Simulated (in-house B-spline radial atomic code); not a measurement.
**Pb⁹⁺: binding energies from hole states**

How tightly is each shell of Pb⁹⁺ bound, and how much do the other electrons relax when one leaves?

The numbers are computed with in-house B-spline radial atomic code version 1 (Dirac-Hartree-Fock, average of configuration, Fermi nucleus, basis-set limit), except any that are marked as measured or tabulated.

## 1. What is computed

```
element       : lead (Z = 82)
charge        : +9
electrons     : 73
configuration : [Xe] 4f14 5d5
Hamiltonian   : Dirac-Coulomb
nucleus       : Fermi, rms radius 5.501 fm
```

The outer shells:

[Xe] 4f14 5d5
```
[Xe] core
4f [↑↓][↑↓][↑↓][↑↓][↑↓][↑↓][↑↓]
5d [↑ ][↑ ][↑ ][↑ ][↑ ]
```

The boxes draw the filling by Hund's rule, which heavy ions in jj coupling don't follow; these runs average over all states of the configuration.

The run's settings:

```ini
Z = 82
electrons = 73.0
configuration = [Xe] 4f14 5d5
hamiltonian = dirac
method = hf
spin_polarised = False
nucleus = fermi
rms_radius = 5.5012
mass_number = 208
atomic_mass = 207.976652005
speed_of_light = 137.035999084
```

This reference run was done before. Its total energy is -20891.383364 hartree, and its levels are (the highest eight at most):

```csv
orbital,occupation,energy (eV),<r> (bohr)
4d5/2,6,-581.49,0.4341
4f5/2,6,-305.80,0.4457
5s1/2,2,-304.97,0.8443
4f7/2,8,-300.57,0.4516
5p1/2,2,-256.15,0.8901
5p3/2,4,-231.08,0.9609
5d3/2,2,-162.38,1.104
5d5/2,3,-158.87,1.130
```

## 2. The 1s hole

Changes to the settings of step 1:

```diff
@@ -1,4 +1,4 @@
 Z = 82
-electrons = 73.0
-configuration = [Xe] 4f14 5d5
+electrons = 72.0
+configuration = 1s1 2s2 2p6 3s2 3p6 3d10 4s2 4p6 4d10 4f14 5s2 5p6 5d5
 hamiltonian = dirac
```

The program writes no log. Results of the run, from its result record (rounded, main fields):

```text
{
  "status": "converged",
  "iterations": 10,
  "energy [hartree]": {"total": -17633.3959522, "kinetic": 20214.5531168, "nuclear": -44815.1085114, "coulomb": 7281.30591257, "exact_exchange": -314.146470139},
  "breit [hartree]": {"gaunt": 14.57887, "retardation": -1.955622, "frequency_dependence": -0.310826},
  "qed [hartree]": {"self_energy": 12.9842, "uehling": -2.661091, "wichmann_kroll": 0.1224501},
  "recoil [hartree]": 0.02949,
  "total_with_corrections [hartree]": -17610.6084809,
  "orbitals [hartree, bohr; first row names the columns]": [
    ["name", "occ", "eps", "<r>"],
    ["1s1/2", 1.0, -3314.2402, 0.016021],
    ["2s1/2", 2.0, -607.24221, 0.066245],
    ["2p1/2", 2.0, -586.7307, 0.05416],
    ["2p3/2", 4.0, -502.62813, 0.063062],
    ["3s1/2", 2.0, -154.02571, 0.1717],
    ["3p1/2", 2.0, -143.79906, 0.16185],
    ["3p3/2", 4.0, -124.72939, 0.17796],
    ["3d3/2", 4.0, -106.84922, 0.15455],
    ["3d5/2", 6.0, -102.77706, 0.15949],
    ["4s1/2", 2.0, -41.437532, 0.37844],
    ["4p1/2", 2.0, -36.785023, 0.37843],
    ["4p3/2", 4.0, -32.02076, 0.41082],
    ["4d3/2", 4.0, -24.090495, 0.41451],
    ["4d5/2", 6.0, -23.176262, 0.4252],
    ["4f5/2", 6.0, -12.763395, 0.43269],
    ["4f7/2", 8.0, -12.553602, 0.43847],
    ["5s1/2", 2.0, -12.353491, 0.82441],
    ["5p1/2", 2.0, -10.539664, 0.86366],
    ["5p3/2", 4.0, -9.5368549, 0.93192],
    ["5d3/2", 2.0, -6.8925697, 1.0574],
    ["5d5/2", 3.0, -6.7452933, 1.0819]
  ],
  "sum_r [bohr^k]": {"-1": 546.5612, "1": 29.39764, "2": 20.75263},
  "energy_minus_base [hartree]": 3257.98741,
  "energy_minus_base_with_corrections [hartree]": 3239.82753
}
```

It took 1.5 s on 1 thread, shared host.

energy_minus_base is the energy less that of the reference run.

## 3. The 2s hole

Changes to the settings of step 2:

```diff
@@ -2,3 +2,3 @@
 electrons = 72.0
-configuration = 1s1 2s2 2p6 3s2 3p6 3d10 4s2 4p6 4d10 4f14 5s2 5p6 5d5
+configuration = 1s2 2s1 2p6 3s2 3p6 3d10 4s2 4p6 4d10 4f14 5s2 5p6 5d5
 hamiltonian = dirac
```

Result record:

```text
{
  "status": "converged",
  "iterations": 10,
  "energy [hartree]": {"total": -20300.0055333, "kinetic": 23470.361968, "nuclear": -50829.4715998, "coulomb": 7411.91811495, "exact_exchange": -352.814016432},
  "breit [hartree]": {"gaunt": 26.18809, "retardation": -2.803775, "frequency_dependence": -0.5846448},
  "qed [hartree]": {"self_energy": 19.75796, "uehling": -4.194378, "wichmann_kroll": 0.1934632},
  "recoil [hartree]": 0.03153286,
  "total_with_corrections [hartree]": -20261.4172863,
  "orbitals [hartree, bohr; first row names the columns]": [
    ["name", "occ", "eps", "<r>"],
    ["1s1/2", 2.0, -3275.1566, 0.016054],
    ["2s1/2", 1.0, -603.0389, 0.066842],
    ["2p1/2", 2.0, -578.39453, 0.054698],
    ["2p3/2", 4.0, -496.95911, 0.06353],
    ["3s1/2", 2.0, -152.9753, 0.17235],
    ["3p1/2", 2.0, -142.54985, 0.16284],
    ["3p3/2", 4.0, -123.92643, 0.17876],
    ["3d3/2", 4.0, -106.66677, 0.15496],
    ["3d5/2", 6.0, -102.65588, 0.15984],
    ["4s1/2", 2.0, -41.200883, 0.37985],
    ["4p1/2", 2.0, -36.50657, 0.38032],
    ["4p3/2", 4.0, -31.848404, 0.41235],
    ["4d3/2", 4.0, -24.063703, 0.41513],
    ["4d5/2", 6.0, -23.163648, 0.42568],
    ["4f5/2", 6.0, -12.826646, 0.43175],
    ["4f7/2", 8.0, -12.615585, 0.43751],
    ["5s1/2", 2.0, -12.305665, 0.82713],
    ["5p1/2", 2.0, -10.487163, 0.8674],
    ["5p3/2", 4.0, -9.5060151, 0.93474],
    ["5d3/2", 2.0, -6.8924015, 1.0581],
    ["5d5/2", 3.0, -6.7470402, 1.0822]
  ],
  "sum_r [bohr^k]": {"-1": 619.9272, "1": 29.39263, "2": 20.80664},
  "energy_minus_base [hartree]": 591.37783,
  "energy_minus_base_with_corrections [hartree]": 589.018728
}
```

It took 1.5 s on 1 thread, shared host.

## 4. The 2p1/2 hole

In configurations, a minus sign after the shell means j = l − 1/2 and a plus sign j = l + 1/2; the count of electrons follows.

Changes to the settings of step 3:

```diff
@@ -2,3 +2,3 @@
 electrons = 72.0
-configuration = 1s2 2s1 2p6 3s2 3p6 3d10 4s2 4p6 4d10 4f14 5s2 5p6 5d5
+configuration = 1s2 2s2 2p-1 2p+4 3s2 3p6 3d10 4s2 4p6 4d10 4f14 5s2 5p6 5d5
 hamiltonian = dirac
```

Result record:

```text
{
  "status": "converged",
  "iterations": 10,
  "energy [hartree]": {"total": -20324.5837717, "kinetic": 23508.090484, "nuclear": -50871.3243969, "coulomb": 7392.24588606, "exact_exchange": -353.595744781},
  "breit [hartree]": {"gaunt": 25.12657, "retardation": -2.667211, "frequency_dependence": -0.5678794},
  "qed [hartree]": {"self_energy": 20.92527, "uehling": -4.433065, "wichmann_kroll": 0.2037727},
  "recoil [hartree]": 0.0339947,
  "total_with_corrections [hartree]": -20285.962322,
  "orbitals [hartree, bohr; first row names the columns]": [
    ["name", "occ", "eps", "<r>"],
    ["1s1/2", 2.0, -3278.986, 0.016042],
    ["2s1/2", 2.0, -602.78968, 0.066601],
    ["2p1/2", 1.0, -581.38837, 0.054882],
    ["2p3/2", 4.0, -498.95887, 0.063422],
    ["3s1/2", 2.0, -153.32078, 0.17224],
    ["3p1/2", 2.0, -142.47796, 0.16266],
    ["3p3/2", 4.0, -124.14556, 0.17855],
    ["3d3/2", 4.0, -106.59932, 0.15499],
    ["3d5/2", 6.0, -102.79125, 0.15964],
    ["4s1/2", 2.0, -41.275003, 0.37945],
    ["4p1/2", 2.0, -36.493411, 0.38031],
    ["4p3/2", 4.0, -31.895271, 0.41194],
    ["4d3/2", 4.0, -24.047567, 0.41523],
    ["4d5/2", 6.0, -23.189223, 0.42532],
    ["4f5/2", 6.0, -12.812222, 0.43197],
    ["4f7/2", 8.0, -12.602553, 0.4377],
    ["5s1/2", 2.0, -12.320761, 0.82633],
    ["5p1/2", 2.0, -10.483498, 0.86752],
    ["5p3/2", 4.0, -9.5146968, 0.93397],
    ["5d3/2", 2.0, -6.8889257, 1.0585],
    ["5d5/2", 3.0, -6.7504782, 1.0815]
  ],
  "sum_r [bohr^k]": {"-1": 620.4411, "1": 29.39441, "2": 20.79468},
  "energy_minus_base [hartree]": 566.799592,
  "energy_minus_base_with_corrections [hartree]": 564.473692
}
```

Wall time 1.5 s (1 thread, shared host).

## 5. The 2p3/2 hole

Changes to the settings of step 4:

```diff
@@ -2,3 +2,3 @@
 electrons = 72.0
-configuration = 1s2 2s2 2p-1 2p+4 3s2 3p6 3d10 4s2 4p6 4d10 4f14 5s2 5p6 5d5
+configuration = 1s2 2s2 2p-2 2p+3 3s2 3p6 3d10 4s2 4p6 4d10 4f14 5s2 5p6 5d5
 hamiltonian = dirac
```

Result record:

```text
{
  "status": "converged",
  "iterations": 10,
  "energy [hartree]": {"total": -20405.0188042, "kinetic": 23795.9294774, "nuclear": -51253.8188383, "coulomb": 7408.55106516, "exact_exchange": -355.680508362},
  "breit [hartree]": {"gaunt": 25.98147, "retardation": -2.666906, "frequency_dependence": -0.4513917},
  "qed [hartree]": {"self_energy": 20.87086, "uehling": -4.460305, "wichmann_kroll": 0.2052288},
  "recoil [hartree]": 0.03349227,
  "total_with_corrections [hartree]": -20365.5063484,
  "orbitals [hartree, bohr; first row names the columns]": [
    ["name", "occ", "eps", "<r>"],
    ["1s1/2", 2.0, -3275.5172, 0.016047],
    ["2s1/2", 2.0, -601.93806, 0.066651],
    ["2p1/2", 2.0, -579.53708, 0.054684],
    ["2p3/2", 3.0, -498.24886, 0.063777],
    ["3s1/2", 2.0, -153.19723, 0.17234],
    ["3p1/2", 2.0, -142.642, 0.16277],
    ["3p3/2", 4.0, -123.88383, 0.17857],
    ["3d3/2", 4.0, -106.74649, 0.15487],
    ["3d5/2", 6.0, -102.59385, 0.15989],
    ["4s1/2", 2.0, -41.248165, 0.37963],
    ["4p1/2", 2.0, -36.526976, 0.38019],
    ["4p3/2", 4.0, -31.840445, 0.41237],
    ["4d3/2", 4.0, -24.080749, 0.41494],
    ["4d5/2", 6.0, -23.152672, 0.42579],
    ["4f5/2", 6.0, -12.824443, 0.43178],
    ["4f7/2", 8.0, -12.612491, 0.43757],
    ["5s1/2", 2.0, -12.315728, 0.82664],
    ["5p1/2", 2.0, -10.491218, 0.86713],
    ["5p3/2", 4.0, -9.504252, 0.93485],
    ["5d3/2", 2.0, -6.8950906, 1.0577],
    ["5d5/2", 3.0, -6.7451486, 1.0825]
  ],
  "sum_r [bohr^k]": {"-1": 625.1059, "1": 29.39401, "2": 20.80513},
  "energy_minus_base [hartree]": 486.364559,
  "energy_minus_base_with_corrections [hartree]": 484.929665
}
```

Wall time 1.5 s (1 thread, shared host).

## 6. The 3s hole

Changes to the settings of step 5:

```diff
@@ -2,3 +2,3 @@
 electrons = 72.0
-configuration = 1s2 2s2 2p-2 2p+3 3s2 3p6 3d10 4s2 4p6 4d10 4f14 5s2 5p6 5d5
+configuration = 1s2 2s2 2p6 3s1 3p6 3d10 4s2 4p6 4d10 4f14 5s2 5p6 5d5
 hamiltonian = dirac
```

Result record:

```text
{
  "status": "converged",
  "iterations": 10,
  "energy [hartree]": {"total": -20743.2748378, "kinetic": 24082.6189236, "nuclear": -51962.2185679, "coulomb": 7501.36480359, "exact_exchange": -365.039997087},
  "breit [hartree]": {"gaunt": 27.40787, "retardation": -2.910587, "frequency_dependence": -0.5692458},
  "qed [hartree]": {"self_energy": 20.68957, "uehling": -4.393103, "wichmann_kroll": 0.2023142},
  "recoil [hartree]": 0.03246977,
  "total_with_corrections [hartree]": -20702.8155465,
  "orbitals [hartree, bohr; first row names the columns]": [
    ["name", "occ", "eps", "<r>"],
    ["1s1/2", 2.0, -3266.1669, 0.016053],
    ["2s1/2", 2.0, -597.13298, 0.066895],
    ["2p1/2", 2.0, -573.08316, 0.054915],
    ["2p3/2", 4.0, -492.37349, 0.063782],
    ["3s1/2", 1.0, -152.27338, 0.17372],
    ["3p1/2", 2.0, -140.87471, 0.16383],
    ["3p3/2", 4.0, -122.5065, 0.17988],
    ["3d3/2", 4.0, -105.26965, 0.1563],
    ["3d5/2", 6.0, -101.38189, 0.16115],
    ["4s1/2", 2.0, -41.006739, 0.38081],
    ["4p1/2", 2.0, -36.306964, 0.38195],
    ["4p3/2", 4.0, -31.681739, 0.41402],
    ["4d3/2", 4.0, -23.914309, 0.41731],
    ["4d5/2", 6.0, -23.032393, 0.42777],
    ["4f5/2", 6.0, -12.887307, 0.43193],
    ["4f7/2", 8.0, -12.679092, 0.43757],
    ["5s1/2", 2.0, -12.274138, 0.8292],
    ["5p1/2", 2.0, -10.455063, 0.87009],
    ["5p3/2", 4.0, -9.4787357, 0.9375],
    ["5d3/2", 2.0, -6.87282, 1.0617],
    ["5d5/2", 3.0, -6.7299458, 1.0856]
  ],
  "sum_r [bohr^k]": {"-1": 633.744, "1": 29.38227, "2": 20.89922},
  "energy_minus_base [hartree]": 148.108526,
  "energy_minus_base_with_corrections [hartree]": 147.620467
}
```

Wall time 1.6 s (1 thread, shared host).

## 7. The 3p1/2 hole

Changes to the settings of step 6:

```diff
@@ -2,3 +2,3 @@
 electrons = 72.0
-configuration = 1s2 2s2 2p6 3s1 3p6 3d10 4s2 4p6 4d10 4f14 5s2 5p6 5d5
+configuration = 1s2 2s2 2p6 3s2 3p-1 3p+4 3d10 4s2 4p6 4d10 4f14 5s2 5p6 5d5
 hamiltonian = dirac
```

Result record:

```text
{
  "status": "converged",
  "iterations": 10,
  "energy [hartree]": {"total": -20754.2662729, "kinetic": 24098.062347, "nuclear": -51982.0210824, "coulomb": 7495.22657418, "exact_exchange": -365.534111716},
  "breit [hartree]": {"gaunt": 27.19959, "retardation": -2.885089, "frequency_dependence": -0.5707853},
  "qed [hartree]": {"self_energy": 20.95503, "uehling": -4.447185, "wichmann_kroll": 0.204628},
  "recoil [hartree]": 0.03301692,
  "total_with_corrections [hartree]": -20713.7770701,
  "orbitals [hartree, bohr; first row names the columns]": [
    ["name", "occ", "eps", "<r>"],
    ["1s1/2", 2.0, -3266.8669, 0.016052],
    ["2s1/2", 2.0, -597.64849, 0.066828],
    ["2p1/2", 2.0, -573.17373, 0.054961],
    ["2p3/2", 4.0, -492.75573, 0.063766],
    ["3s1/2", 2.0, -151.81847, 0.17318],
    ["3p1/2", 1.0, -141.54633, 0.1644],
    ["3p3/2", 4.0, -122.90467, 0.17973],
    ["3d3/2", 4.0, -105.1044, 0.1562],
    ["3d5/2", 6.0, -101.58262, 0.16106],
    ["4s1/2", 2.0, -41.081243, 0.38085],
    ["4p1/2", 2.0, -36.242198, 0.38175],
    ["4p3/2", 4.0, -31.709874, 0.41381],
    ["4d3/2", 4.0, -23.91501, 0.41725],
    ["4d5/2", 6.0, -23.047387, 0.42754],
    ["4f5/2", 6.0, -12.863089, 0.4324],
    ["4f7/2", 8.0, -12.688808, 0.43717],
    ["5s1/2", 2.0, -12.287418, 0.82859],
    ["5p1/2", 2.0, -10.443674, 0.87066],
    ["5p3/2", 4.0, -9.4834072, 0.93709],
    ["5d3/2", 2.0, -6.8729274, 1.0617],
    ["5d5/2", 3.0, -6.7319574, 1.0852]
  ],
  "sum_r [bohr^k]": {"-1": 633.9863, "1": 29.38383, "2": 20.89242},
  "energy_minus_base [hartree]": 137.117091,
  "energy_minus_base_with_corrections [hartree]": 136.658944
}
```

Wall time 1.6 s (1 thread, shared host).

## 8. The 3p3/2 hole

Changes to the settings of step 7:

```diff
@@ -2,3 +2,3 @@
 electrons = 72.0
-configuration = 1s2 2s2 2p6 3s2 3p-1 3p+4 3d10 4s2 4p6 4d10 4f14 5s2 5p6 5d5
+configuration = 1s2 2s2 2p6 3s2 3p-2 3p+3 3d10 4s2 4p6 4d10 4f14 5s2 5p6 5d5
 hamiltonian = dirac
```

Result record:

```text
{
  "status": "converged",
  "iterations": 10,
  "energy [hartree]": {"total": -20772.3973631, "kinetic": 24163.5183578, "nuclear": -52073.2818995, "coulomb": 7503.7517085, "exact_exchange": -366.385529901},
  "breit [hartree]": {"gaunt": 27.37672, "retardation": -2.884753, "frequency_dependence": -0.5405569},
  "qed [hartree]": {"self_energy": 20.94646, "uehling": -4.454303, "wichmann_kroll": 0.2050043},
  "recoil [hartree]": 0.03287777,
  "total_with_corrections [hartree]": -20731.7159203,
  "orbitals [hartree, bohr; first row names the columns]": [
    ["name", "occ", "eps", "<r>"],
    ["1s1/2", 2.0, -3266.0263, 0.016053],
    ["2s1/2", 2.0, -597.24057, 0.066845],
    ["2p1/2", 2.0, -573.06124, 0.054911],
    ["2p3/2", 4.0, -492.20693, 0.063835],
    ["3s1/2", 2.0, -151.66529, 0.17322],
    ["3p1/2", 2.0, -141.118, 0.16384],
    ["3p3/2", 3.0, -122.83473, 0.18056],
    ["3d3/2", 4.0, -105.25684, 0.15635],
    ["3d5/2", 6.0, -101.21132, 0.16117],
    ["4s1/2", 2.0, -41.065271, 0.38101],
    ["4p1/2", 2.0, -36.3164, 0.38195],
    ["4p3/2", 4.0, -31.657676, 0.41363],
    ["4d3/2", 4.0, -23.913733, 0.41736],
    ["4d5/2", 6.0, -23.023883, 0.42794],
    ["4f5/2", 6.0, -12.892856, 0.43191],
    ["4f7/2", 8.0, -12.664797, 0.43805],
    ["5s1/2", 2.0, -12.285196, 0.82876],
    ["5p1/2", 2.0, -10.456918, 0.87],
    ["5p3/2", 4.0, -9.4744666, 0.93779],
    ["5d3/2", 2.0, -6.8727075, 1.0618],
    ["5d5/2", 3.0, -6.7286449, 1.0858]
  ],
  "sum_r [bohr^k]": {"-1": 635.0993, "1": 29.38227, "2": 20.90408},
  "energy_minus_base [hartree]": 118.986001,
  "energy_minus_base_with_corrections [hartree]": 118.720094
}
```

It took 1.6 s on 1 thread, shared host.

## 9. What the holes cost

| hole | ΔSCF (eV) | with Breit, QED, recoil (eV) | −ε of the parent (eV) | −ε less ΔSCF (eV) |
| --- | --- | --- | --- | --- |
| 1s | 88654.4 | 88160.2 | 88744.8 | 90.42 |
| 2s | 16092.2 | 16028.0 | 16144.7 | 52.45 |
| 2p1/2 | 15423.4 | 15360.1 | 15480.9 | 57.47 |
| 2p3/2 | 13234.7 | 13195.6 | 13287.9 | 53.28 |
| 3s | 4030.24 | 4016.96 | 4057.92 | 27.68 |
| 3p1/2 | 3731.15 | 3718.68 | 3760.09 | 28.95 |
| 3p3/2 | 3237.77 | 3230.54 | 3264.44 | 26.66 |

Every ΔSCF value lies below −ε, since the other electrons relax into the hole: by 90.4 eV for 1s and 26.66 eV for 3p3/2. The difference of the 1s and 2p3/2 holes gives a Kα1 line at 74964.6 eV for this charge state (with Breit, QED and recoil). The spin-orbit splitting of the 2p hole is 2164.50 eV with those corrections. Values are for the free ion, measured from the vacuum level.
